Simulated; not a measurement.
Debugging a single point from an input written key by key of C2H7NOSi, SMILES CN1CO[SiH2]1 (the Python package of the program (0.2.0)).

`deck_c2h7nosi.py`:
```python
import dft


def main() -> None:
    deck = {
        "crystal": {
            "periodic": [False, False, False],
            "atoms": [
                {"symbol": "C", "position_ang": [-1.3432, 0.4234, 0.19]},
                {"symbol": "N", "position_ang": [-0.0779, 0.3623, -0.4348]},
                {"symbol": "C", "position_ang": [0.9295, 0.5388, 0.5949]},
                {"symbol": "O", "position_ang": [1.4174, -0.8622, 0.5631]},
                {"symbol": "Si", "position_ang": [0.6477, -1.0862, -0.9384]},
                {"symbol": "H", "position_ang": [-1.53, -0.1907, 1.0314]},
                {"symbol": "H", "position_ang": [-1.5437, 1.4956, 0.5271]},
                {"symbol": "H", "position_ang": [-2.1339, 0.2585, -0.5638]},
                {"symbol": "H", "position_ang": [0.6269, 0.8485, 1.6533]},
                {"symbol": "H", "position_ang": [1.7997, 1.199, 0.3538]},
                {"symbol": "H", "position_ang": [-0.3414, -2.188, -0.936]},
                {"symbol": "H", "position_ang": [1.6258, -0.8542, -2.0064]},
            ],
        },
        "basis": {"gaussian": {"orbitals": "def2-SVP"}},
        "correlation": {"method": "mp2"},
    }
    session = dft.Session.from_dict(deck)
    rep = session.execute().report

    print(f"E = {rep['free_energy_ev']:.6f} eV = {rep['free_energy_ev'] / 27.211386246:.7f} Ha")
    print("converged:", rep["converged"], " doubts:", rep["published_state_doubts"] or "none")
    symbols = ["C", "N", "C", "O", "Si", "H", "H", "H", "H", "H", "H", "H"]
    print("correlation energy", round(rep["free_energy_ev"] - rep["reference_energy_ev"], 5), "eV")
    cluster = rep["correlation"].get("coupled_cluster")
    if cluster:
        print("cycles", cluster["cycles"], " T1 diagnostic", round(cluster["t1_diagnostic"], 4), " largest double", round(cluster["largest_double"], 4))


if __name__ == "__main__":
    main()
```

`python deck_c2h7nosi.py` gives:
```text
Traceback (most recent call last):
  File "deck_c2h7nosi.py", line 39, in <module>
    main()
    ~~~~^^
  File "deck_c2h7nosi.py", line 27, in main
    rep = session.execute().report
          ^^^^^^^^^^^^^^^
AttributeError: 'dft.Session' object has no attribute 'execute'
```

Why does it end like this?

The fault: a session has to be planned before it's executed. The correction:

```diff
--- before
+++ after
@@ -26,3 +26,3 @@
     session = dft.Session.from_dict(deck)
-    rep = session.execute().report
+    rep = session.plan(threads=1).execute().report
```

After the fix:

```console
$ python deck_c2h7nosi.py
E = -13564.948787 eV = -498.5026733 Ha
converged: True  doubts: none
correlation energy -19.71672 eV
```

Reading the output:
- Total energies depend on the basis set; only differences at equal settings carry meaning.
- The geometry is a force-field or estimated start, not a minimum of this method, and the basis set is short of its limit.
- Wall time of the script: 2 s on 1 thread of Arm Neoverse V1 (shared host), peak memory 0.24 GiB.
